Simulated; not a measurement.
# Cs4N: a trial structure relaxed, part 2 of 3

Where does this trial cell of Cs4N go when cell and atoms are let free?

DFT PBE, scalar-relativistic, plane waves, PAW. The steps go on from the part before.

## Step 4: Rough relaxation on the coarse mesh

Input file input.yaml:

```yaml
crystal:
  lattice:
    - [-3.24394133, 3.24394133, 3.24394133]
    - [3.24394133, -3.24394133, 3.24394133]
    - [3.24394133, 3.24394133, -3.24394133]
  atoms:
    - { symbol: Cs, position: [0.5, 0.5, 0.5] }
    - { symbol: Cs, position: [0.0, 0.0, 0.5] }
    - { symbol: Cs, position: [0.0, 0.5, 0.0] }
    - { symbol: Cs, position: [0.5, 0.0, 0.0] }
    - { symbol: "N", position: [0.0, 0.0, 0.0] }
basis:
  ecutwfc: 420
kpoints:
  mp_grid: { grid: [4, 4, 4] }
hamiltonian:
  xc: pbe
scf:
  occupations: { method: gaussian, width: 0.1 }
  lower_state_search: "off"
output:
  forces: true
  stress: true
  eigenvalues: true
relax:
  adjacent_minimum: "off"
  f_tol: 0.04
  max_steps: 70
  cell: { stress_tol: 0.4 }
```

Started as:

```sh
dft run input.yaml --threads 1 --pin off --max-ram 2560MiB --backend cpu --events-out ev --progress --plain --runs-dir out
```

The log of the run:

```text
Warning: RAYON_NUM_THREADS=1 ignored (pool sized by the plan → 1); use --threads N
Engine: dft, x86_64-unknown-linux-gnu
Pseudopotentials: kind: paw
Pseudopotential: Cs, paw, valence charge 9, recommended cutoff 420 eV (normal), Cs.paw
Pseudopotential: N, paw, valence charge 5, recommended cutoff 420 eV (normal), N.paw
Functional definition: PBE
  parameter kappa = 0.804
  parameter beta = 0.06672455060314922
  exchange = pbe_x(kappa = kappa, mu = beta*pi^2/3)
  correlation = pbe_c(beta = beta)
Crystal: 5 atoms, lattice volume = 136.546 Å³
Basis set: ecut = 420 eV, 2659 PW (Γ), exchange–correlation on 80×80×80 points (8 copies of the dense FFT grid, shifted against one another)
Bands: 26, of which v1, the nominal top of the filled ones, is band 21 counted from 1 (20 counted from 0)
Symmetry: 48 space group operations
Space group: Im-3m (ITA 229), of the structure as read, at distance tolerance 5.1e-5 Å
k-points: 8 of 64
Non-local potential: Cs, projectors of the file, l = 0: 3, l = 1: 2, l = 2: 2, l = 3: 2
Non-local potential: N, projectors of the file, l = 0: 2, l = 1: 2, l = 2: 1
PAW form: soft (Blöchl's): semilocal exchange-correlation on the pseudo side does not see the compensation charge
PAW one-centre angular grid: Cs, 194 points (default); XC on 64 Gauss nodes
PAW one-centre angular grid: N, 110 points (default); XC on 64 Gauss nodes
Initial density: superposition of atomic densities (neutral atoms: chi_scale 0, normalization atom), corrected by the library's trained network
Initial wavefunctions: pseudopotential atomic-orbital guess
Functional: x = pbe(κ = 0.804, μ = 0.2195149727645171), c = pbe(β = 0.06672455060314922)
SCF iter   1: F=—  HF=-23062.098744 eV  |F-HF|=—  |Δ(HF+E_count)|=         —  Δρ=5.93e-2  dr2=1.16e1  ethr=1.77e-3  ⟨swp⟩=9.6  Hψ=1268  notcnv=0
preconditioner: auto → Resta (q_TF=auto, 2.233 Å⁻¹)  ε∞=4.4  [insulator: Δε(μ)=0.170 eV  Ē_g=9.945 eV  σ=0.100 eV  W_gap=0.76  n_scr=18 (ndim 8)  ℏωp=18.3 eV  f_vac=0.000  D(μ)=2.75/eV (n_scr^D=12)  ε∞_Penn≈4.4]
SCF iter   2: F=—  HF=-23060.950699 eV  |F-HF|=—  |Δ(HF+E_count)|=    1.15e0  Δρ=7.10e-3  dr2=6.56e-2  ethr=1.77e-3  ⟨swp⟩=2.6  Hψ=471  notcnv=0  defer=5
SCF iter   3: F=—  HF=-23060.938933 eV  |F-HF|=—  |Δ(HF+E_count)|=   1.18e-2  Δρ=4.10e-3  dr2=2.56e-2  ethr=1.60e-4  ⟨swp⟩=1.0  Hψ=218  notcnv=0  defer=7
SCF iter   4: F=—  HF=-23060.934771 eV  |F-HF|=—  |Δ(HF+E_count)|=   4.16e-3  Δρ=1.10e-3  dr2=2.75e-3  ethr=6.25e-5  ⟨swp⟩=2.1  Hψ=345  notcnv=0  defer=7
SCF iter   5: F=—  HF=-23060.934861 eV  |F-HF|=—  |Δ(HF+E_count)|=   8.96e-5  Δρ=7.55e-4  dr2=1.69e-3  ethr=6.71e-6  ⟨swp⟩=2.0  Hψ=301  notcnv=0  defer=7
SCF iter   6: F=—  HF=-23060.934754 eV  |F-HF|=—  |Δ(HF+E_count)|=   1.07e-4  Δρ=2.80e-4  dr2=2.56e-4  ethr=4.12e-6  ⟨swp⟩=1.0  Hψ=201  notcnv=0  defer=7
SCF iter   7: F=—  HF=-23060.934735 eV  |F-HF|=—  |Δ(HF+E_count)|=   1.89e-5  Δρ=2.57e-5  dr2=3.27e-6  ethr=6.26e-7  ⟨swp⟩=1.4  Hψ=240  notcnv=0  defer=7
SCF iter   8: F=—  HF=-23060.934735 eV  |F-HF|=—  |Δ(HF+E_count)|=   5.56e-7  Δρ=2.13e-5  dr2=1.37e-6  ethr=7.98e-9  ⟨swp⟩=1.8  Hψ=254  notcnv=0  defer=7
SCF iter   9: F=-23060.934735 eV  HF=-23060.934735 eV  |F-HF|=5.20e-9  |Δ(HF+E_count)|=   1.01e-7  Δρ=2.00e-6  dr2=6.56e-9  ethr=2.44e-10  ⟨swp⟩=7.9  Hψ=949  notcnv=0
SCF 1 converged in 9 iterations: F = -23060.934735 eV  dr2 = 6.56e-9
relax step   1: F+E_penalty+E_count = -23060.93473457 eV  Δ(F+E_penalty+E_count) = +0.000e0 eV  max|allowed force component| = 3.524e-30 eV/Å  Δτ_max = 0.0000 Å  P = +16.437 GPa  Ω = 136.546 Å³  (9 SCF iters, dr2 threshold 1.00e-7 eV, accepted)
Crystal: 5 atoms, lattice volume = 157.505 Å³
Basis set: ecut = 420 eV, 3055 PW (Γ), exchange–correlation on 80×80×80 points (8 copies of the dense FFT grid, shifted against one another)
Initial density: handed on by an earlier stage of this run
Initial wavefunctions: those handed on with the density
iter 1 solved again at ethr=6.85e-5 eV; its pass at ethr=3.10e-3 eV (dr2=2.81e-2 eV) is discarded
SCF iter   1: F=—  HF=-23062.459784 eV  |F-HF|=—  |Δ(HF+E_count)|=         —  Δρ=3.56e-3  dr2=2.83e-2  ethr=6.85e-5  ⟨swp⟩=1.2  Hψ=1353  notcnv=0
preconditioner: auto → Resta (q_TF=auto, 2.180 Å⁻¹)  ε∞=4.0  [insulator: Δε(μ)=0.347 eV  Ē_g=9.820 eV  σ=0.100 eV  W_gap=0.79  n_scr=18 (ndim 8)  ℏωp=17.0 eV  f_vac=0.000  D(μ)=1.47/eV (n_scr^D=0)  ε∞_Penn≈4.0]
SCF iter   2: F=—  HF=-23062.452026 eV  |F-HF|=—  |Δ(HF+E_count)|=   7.76e-3  Δρ=1.81e-3  dr2=8.42e-3  ethr=6.85e-5  ⟨swp⟩=1.5  Hψ=270  notcnv=0
SCF iter   3: F=—  HF=-23062.449045 eV  |F-HF|=—  |Δ(HF+E_count)|=   2.98e-3  Δρ=2.61e-4  dr2=8.52e-5  ethr=2.05e-5  ⟨swp⟩=2.4  Hψ=347  notcnv=0
SCF iter   4: F=—  HF=-23062.449066 eV  |F-HF|=—  |Δ(HF+E_count)|=   2.11e-5  Δρ=4.54e-5  dr2=5.18e-6  ethr=2.08e-7  ⟨swp⟩=2.2  Hψ=372  notcnv=0
iter 5 did not close the SCF: its close was put off for the readings that it lacked (scf_convergence_deferred on its scf_iter line)
SCF iter   5: F=-23062.449067 eV  HF=-23062.449067 eV  |F-HF|=4.52e-8  |Δ(HF+E_count)|=   1.16e-6  Δρ=1.11e-5  dr2=2.36e-7  ethr=1.26e-8  ⟨swp⟩=2.5  Hψ=349  notcnv=0
SCF iter   6: F=-23062.449067 eV  HF=-23062.449067 eV  |F-HF|=8.29e-9  |Δ(HF+E_count)|=   1.30e-7  Δρ=2.51e-6  dr2=1.84e-8  ethr=5.75e-10  ⟨swp⟩=3.0  Hψ=882  notcnv=0
SCF 2 converged in 6 iterations: F = -23062.449067 eV  dr2 = 1.84e-8
relax step   2: F+E_penalty+E_count = -23062.44906714 eV  Δ(F+E_penalty+E_count) = -1.514e0 eV  max|allowed force component| = 3.182e-30 eV/Å  Δτ_max = 0.0000 Å  P = +7.837 GPa  Ω = 157.505 Å³  energy of the carried Pulay correction = -7.738e-3 eV  (6 SCF iters, dr2 threshold 5.00e-7 eV, accepted)
Crystal: 5 atoms, lattice volume = 180.627 Å³
Basis set: ecut = 420 eV, 3511 PW (Γ), exchange–correlation on 80×80×80 points (8 copies of the dense FFT grid, shifted against one another)
iter 1 solved again at ethr=1.08e-4 eV; its pass at ethr=3.10e-3 eV (dr2=4.42e-2 eV) is discarded
SCF iter   1: F=—  HF=-23063.198485 eV  |F-HF|=—  |Δ(HF+E_count)|=         —  Δρ=4.21e-3  dr2=4.39e-2  ethr=1.08e-4  ⟨swp⟩=1.1  Hψ=1371  notcnv=0
preconditioner: auto → Resta (q_TF=auto, 2.131 Å⁻¹)  ε∞=3.7  [insulator: Δε(μ)=0.348 eV  Ē_g=9.648 eV  σ=0.100 eV  W_gap=0.87  n_scr=18 (ndim 8)  ℏωp=15.9 eV  f_vac=0.000  D(μ)=1.81/eV (n_scr^D=12)  ε∞_Penn≈3.7]
SCF iter   2: F=—  HF=-23063.192146 eV  |F-HF|=—  |Δ(HF+E_count)|=   6.34e-3  Δρ=1.84e-3  dr2=8.75e-3  ethr=1.07e-4  ⟨swp⟩=1.6  Hψ=217  notcnv=0
SCF iter   3: F=—  HF=-23063.190223 eV  |F-HF|=—  |Δ(HF+E_count)|=   1.92e-3  Δρ=2.35e-4  dr2=1.25e-4  ethr=2.13e-5  ⟨swp⟩=2.9  Hψ=371  notcnv=0
SCF iter   4: F=—  HF=-23063.190256 eV  |F-HF|=—  |Δ(HF+E_count)|=   3.22e-5  Δρ=7.67e-5  dr2=2.04e-5  ethr=3.04e-7  ⟨swp⟩=2.0  Hψ=369  notcnv=0
iter 5 did not close the SCF: its close was put off for the readings that it lacked (scf_convergence_deferred on its scf_iter line)
SCF iter   5: F=-23063.190263 eV  HF=-23063.190263 eV  |F-HF|=4.68e-7  |Δ(HF+E_count)|=   7.18e-6  Δρ=1.36e-5  dr2=4.86e-7  ethr=4.97e-8  ⟨swp⟩=2.1  Hψ=304  notcnv=0
SCF iter   6: F=-23063.190263 eV  HF=-23063.190263 eV  |F-HF|=1.09e-8  |Δ(HF+E_count)|=   5.58e-7  Δρ=2.41e-6  dr2=1.33e-8  ethr=1.18e-9  ⟨swp⟩=4.4  Hψ=1001  notcnv=0
SCF 3 converged in 6 iterations: F = -23063.190263 eV  dr2 = 1.33e-8
relax step   3: F+E_penalty+E_count = -23063.19026341 eV  Δ(F+E_penalty+E_count) = -7.412e-1 eV  max|allowed force component| = 2.083e-29 eV/Å  Δτ_max = 0.0000 Å  P = +3.086 GPa  Ω = 180.627 Å³  energy of the carried Pulay correction = -1.510e-2 eV  (6 SCF iters, dr2 threshold 5.00e-7 eV, accepted)
[... 11 lines left out ...]
relax step   4: F+E_penalty+E_count = -23063.41664686 eV  Δ(F+E_penalty+E_count) = -2.264e-1 eV  max|allowed force component| = 4.562e-30 eV/Å  Δτ_max = 0.0000 Å  P = +0.996 GPa  Ω = 199.607 Å³  energy of the carried Pulay correction = -2.040e-2 eV  (6 SCF iters, dr2 threshold 5.00e-7 eV, accepted)
[... 11 lines left out ...]
relax step   5: F+E_penalty+E_count = -23063.45728127 eV  Δ(F+E_penalty+E_count) = -4.063e-2 eV  max|allowed force component| = 2.566e-29 eV/Å  Δτ_max = 0.0000 Å  P = +0.079 GPa  Ω = 214.102 Å³  energy of the carried Pulay correction = -2.407e-2 eV  (6 SCF iters, dr2 threshold 5.00e-7 eV, accepted)
[... 12 lines left out ...]
relax step   6: F+E_penalty+E_count = -23063.66100562 eV  Δ(F+E_penalty+E_count) = -2.037e-1 eV  max|allowed force component| = 2.903e-29 eV/Å  Δτ_max = 0.0000 Å  P = +0.984 GPa  Ω = 214.102 Å³  stress off target by 9.84e-1 GPa  SCF on the basis re-selected at this cell (its energy is not comparable with the rows above)  (7 SCF iters)
[... 12 lines left out ...]
relax step   7: F+E_penalty+E_count = -23063.75785825 eV  Δ(F+E_penalty+E_count) = -9.685e-2 eV  max|allowed force component| = 2.064e-29 eV/Å  Δτ_max = 0.0000 Å  P = +0.415 GPa  Ω = 238.692 Å³  energy of the carried Pulay correction = -9.791e-3 eV  (6 SCF iters, dr2 threshold 5.00e-7 eV, accepted)
[... 12 lines left out ...]
relax step   8: F+E_penalty+E_count = -23063.76405854 eV  Δ(F+E_penalty+E_count) = -6.200e-3 eV  max|allowed force component| = 5.167e-30 eV/Å  Δτ_max = 0.0000 Å  P = -0.135 GPa  Ω = 260.457 Å³  energy of the carried Pulay correction = -2.158e-2 eV  (6 SCF iters, dr2 threshold 4.30e-7 eV, accepted)
Basis set: ecut = 420 eV, 5089 PW (Γ), exchange–correlation on 96×96×96 points (8 copies of the dense FFT grid, shifted against one another)
iter 1 solved again at ethr=4.61e-5 eV; its pass at ethr=3.10e-3 eV (dr2=1.89e-2 eV) is discarded
SCF iter   1: F=—  HF=-23063.791163 eV  |F-HF|=—  |Δ(HF+E_count)|=         —  Δρ=6.76e-4  dr2=1.40e-3  ethr=4.61e-5  ⟨swp⟩=2.8  Hψ=1551  notcnv=0
eigensolver tolerance schedule: the retry pair's looser diagonalisation over-reported the residual by 12.53 of it (diagonalisation noise at 0.23 of the residual, at the tolerance the schedule requests for it); recorded, not acted on — ethr = c·dr2/N_el stays at c = 1.0e-1
preconditioner: auto → Resta (q_TF=auto, 2.005 Å⁻¹)  ε∞=3.0  [insulator: Δε(μ)=0.173 eV  Ē_g=9.349 eV  σ=0.100 eV  W_gap=0.70  n_scr=42 (ndim 8)  ℏωp=13.2 eV  f_vac=0.000  D(μ)=7.02/eV (n_scr^D=54)  ε∞_Penn≈3.0]
SCF iter   2: F=—  HF=-23063.791385 eV  |F-HF|=—  |Δ(HF+E_count)|=   2.22e-4  Δρ=2.58e-4  dr2=6.71e-5  ethr=3.40e-6  ⟨swp⟩=1.2  Hψ=214  notcnv=0
SCF iter   3: F=—  HF=-23063.791500 eV  |F-HF|=—  |Δ(HF+E_count)|=   1.15e-4  Δρ=7.08e-5  dr2=1.15e-5  ethr=1.64e-7  ⟨swp⟩=2.0  Hψ=333  notcnv=0
SCF iter   4: F=—  HF=-23063.791517 eV  |F-HF|=—  |Δ(HF+E_count)|=   1.72e-5  Δρ=1.30e-5  dr2=3.92e-7  ethr=2.79e-8  ⟨swp⟩=2.0  Hψ=326  notcnv=0
SCF iter   5: F=—  HF=-23063.791453 eV  |F-HF|=—  |Δ(HF+E_count)|=   6.41e-5  Δρ=1.82e-6  dr2=2.00e-8  ethr=9.57e-10  ⟨swp⟩=2.0  Hψ=326  notcnv=0
SCF iter   6: F=-23063.791453 eV  HF=-23063.791453 eV  |F-HF|=5.09e-11  |Δ(HF+E_count)|=   2.51e-9  Δρ=2.80e-7  dr2=5.24e-10  ethr=7.80e-12  ⟨swp⟩=7.1  Hψ=908  notcnv=0
SCF 9 converged in 6 iterations: F = -23063.791453 eV  dr2 = 5.24e-10
relax step   9: F+E_penalty+E_count = -23063.79145306 eV  Δ(F+E_penalty+E_count) = -2.739e-2 eV  max|allowed force component| = 3.182e-30 eV/Å  Δτ_max = 0.0000 Å  P = -0.048 GPa  Ω = 260.457 Å³  stress off target by 4.79e-2 GPa  SCF on the basis re-selected at this cell (its energy is not comparable with the rows above)  (6 SCF iters)
basis re-selected at this cell: Δ(F+E_penalty+E_count) = -2.739e-2 eV, ΔP = +0.087 GPa vs the last step (what re-selecting the basis moved, of the pressure what is left beyond the Pulay correction that the steps carried, after the strain that the cell walked since its last selection, with what the two solves' SCF thresholds leave and, on support functions, any second-order correction that the steps lacked; it is no measure of the basis error at this ecutwfc). The dense FFT grid was sized anew with the basis: this SCF ran on 48×48×48 points, the steps before it on 45×45×45, so part of this shift can come from that change (see relax.cell in the input reference). This SCF's stress stands 4.79e-2 GPa from its target on what of the cell is left free (relax.cell.stress_tol is 4.00e-1 GPa) and its largest allowed force component is 3.18e-30 eV/Å (relax.f_tol is 4.00e-2 eV/Å): within both
SCF converged after 6 iterations
Free energy (F): -23063.791453 eV
Harris-Foulkes:  -23063.791453 eV  (|F-HF|=5.09e-11)
Internal energy: -23063.756028 eV  (E = F + TS)
E sigma→0 (E₀):  -23063.773740 eV
Entropy (-TS):   -0.035425 eV (-7.085 meV/atom)
Fermi energy:    5.158096 eV
--- Per-component energies (eV) ---
  E_band       = -243.405892
  E_kinetic    = 690.595086
  E_local      = -1415.007126  (includes V_loc(G=0)·N_el)
  E_nonlocal   = 167.255155
  E_hartree    = 496.089865
  E_xc         = -754.232875
  E_vxc        = -578.098134  (∫ρ·V_xc dr)
  E_paw        = -20392.702655  (= ΣΔE_a)
  E_vpaw       = -100.331170  (= ΣTr[D̂ρ^β])
  E_aug_tail   = 0.000076  (compensation charges beyond the density's cutoff)
  E_ewald      = -1855.753554
  E_smearing   = -0.035425  (= −TS)
  E_closure    = 0.000000  (closes the sum)
  Σ components = -23063.791453   (vs F -23063.791453, Δ=0.00e0)
--- Forces (eV/Å), atoms counted from 1 ---
  atom   1  Cs     0.00000000    -0.00000000     0.00000000
  atom   2  Cs     0.00000000     0.00000000    -0.00000000
  atom   3  Cs     0.00000000    -0.00000000    -0.00000000
  atom   4  Cs     0.00000000    -0.00000000     0.00000000
  atom   5  N     -0.00000000     0.00000000     0.00000000
  max |Σ_I F_I| component: 1.57e-29 eV/Å
--- Stress (GPa, compression-positive) ---
       -0.047907       0.000000      -0.000000
        0.000000      -0.047907      -0.000000
       -0.000000      -0.000000      -0.047907
  P = ⅓ Tr σ = -0.0479 GPa (-0.479 kbar)
--- Band table (eV; the first three rows and the last of 8) ---
  k-point 0: bands = ["-18.2816", "-18.1018", "-18.1018", "-18.1018", "-5.7159", "-5.5980", "-5.5980", "-5.5980", "-5.3861", "-5.3861", "-5.3861", "-4.5888", "-4.5888", "-4.5888", "-4.5412", "-4.5412", "-4.1878", "3.7143", "4.9377", "4.9377", "5.2890", "5.2890", "5.2890", "6.8207", "6.8207", "7.5120"]
  k-point 1: bands = ["-18.2553", "-18.1281", "-18.1027", "-18.1026", "-5.8842", "-5.5593", "-5.5589", "-5.4506", "-5.3309", "-5.2591", "-5.2466", "-4.7171", "-4.7033", "-4.6261", "-4.6144", "-4.5521", "-4.2913", "4.1380", "4.9196", "5.0574", "5.0880", "5.3388", "5.4802", "7.0677", "7.0822", "7.3044"]
  k-point 2: bands = ["-18.1917", "-18.1916", "-18.1036", "-18.1034", "-5.9887", "-5.5345", "-5.5009", "-5.2486", "-5.1947", "-5.1044", "-5.0641", "-4.9299", "-4.9112", "-4.8973", "-4.6043", "-4.4558", "-4.4454", "4.4444", "4.9167", "5.0781", "5.2937", "5.3306", "6.0559", "6.9269", "7.1278", "7.1622"]
  k-point 7: bands = ["-18.1896", "-18.1896", "-18.1896", "-18.0173", "-6.2502", "-5.7732", "-5.7732", "-5.3471", "-5.3471", "-5.3471", "-4.6751", "-4.6362", "-4.6362", "-4.6362", "-4.3696", "-4.3696", "-4.3696", "4.3963", "4.3963", "4.3963", "5.7473", "5.7473", "5.7473", "6.6403", "6.6403", "7.4925"]
--- Relaxed structure (7 steps of the walk, 7 accepted, 2 SCFs on fresh bases) ---
  F+E_penalty+E_count = -23063.79145306 eV   max|allowed force component| = 3.182e-30 eV/Å   (the final SCF, on the basis selected at the relaxed cell)
  cell:  # Å, volume = 260.4574 Å³
    - [-4.023082296396007, 4.023082296396007, 4.023082296396007]
    - [4.023082296396007, -4.023082296396007, 4.023082296396007]
    - [4.023082296396007, 4.023082296396007, -4.023082296396007]
  atoms:
    - { symbol: Cs, position: [0.5, 0.5, 0.5] }
    - { symbol: Cs, position: [0.0, 0.0, 0.5] }
    - { symbol: Cs, position: [0.0, 0.5, 0.0] }
    - { symbol: Cs, position: [0.5, 0.0, 0.0] }
    - { symbol: N, position: [9.35387678643751e-37, -1.862271833352741e-35, -1.235330174243889e-35] }
```

It took 63 s on 1 thread of Intel Xeon at 2.50GHz (Skylake/Cascade Lake), shared host; peak memory 0.48 GiB.

Relaxation path:

| step | E - E(step 1) (eV/cell) | largest force component (eV/Å) | pressure (GPa) | volume (Å³) |
| --- | --- | --- | --- | --- |
| 1 | 0.0000 | 0.0000 | 16.44 | 136.55 |
| 2 | -1.5143 | 0.0000 | 7.84 | 157.51 |
| 3 | -2.2555 | 0.0000 | 3.09 | 180.63 |
| 4 | -2.4819 | 0.0000 | 1.00 | 199.61 |
| 5 | -2.5225 | 0.0000 | 0.08 | 214.10 |
| 6 | -2.7263 | 0.0000 | 0.98 | 214.10 |
| 7 | -2.8231 | 0.0000 | 0.41 | 238.69 |
| 8 | -2.8293 | 0.0000 | -0.13 | 260.46 |
| 9 | -2.8567 | 0.0000 | -0.05 | 260.46 |

Step 1 is the start. Steps 6, 9 each repeat the geometry before them on a plane-wave basis chosen anew, so the energy can jump there without any move.

Lengths and angles in the start's conventional setting:

|  | before | after | change |
| --- | --- | --- | --- |
| a (Å) | 6.488 | 8.046 | +24.0 % |
| b (Å) | 6.488 | 8.046 | +24.0 % |
| c (Å) | 6.488 | 8.046 | +24.0 % |
| volume (Å³/atom) | 27.31 | 52.09 | +90.7 % |
| shortest distance (Å) | 2.809 | 3.484 | +24.0 % |
| space group (0.01 Å) | Im-3m | Im-3m | same |

Forces and stress were held to the start's 48 operations: a distortion of lower symmetry was not tested.

(Continued in part 3 of 3.)
